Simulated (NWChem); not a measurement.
System: C3H9BO; SMILES COB(C)C

```xyz
14

B      0.0113     0.4913     0.0000
C      0.8054     1.8556     0.0000
H      0.5199     2.4679     0.8834
H      0.5199     2.4679    -0.8834
H      1.9050     1.7250     0.0000
C     -1.5733     0.4146     0.0000
H     -1.9456    -0.1468     0.8854
H     -1.9456    -0.1468    -0.8854
H     -2.0608     1.4085     0.0000
O      0.7713    -0.6515     0.0000
C      0.2026    -1.9498     0.0000
H      1.0266    -2.6906     0.0000
H     -0.4274    -2.1261     0.8991
H     -0.4274    -2.1261    -0.8991
```
Atoms are numbered in this order, from 1.

All runs: NWChem. Pople sets run with spherical d functions. Geometry: optimised at PBE-D3(BJ)/def2-SVP. Ions are spin-unrestricted doublets at the neutral geometry; other ion states weren't tried.

**Question.** Order these by “ΔSCF minus −ε(HOMO) (eV)”, lowest first: PBE/STO-3G; PBE/6-31G*; PBE/6-311++G**; PBE/3-21G.

**Answer.** PBE/6-311++G** (3.10), PBE/6-31G* (3.23), PBE/3-21G (3.33), PBE/STO-3G (4.04)
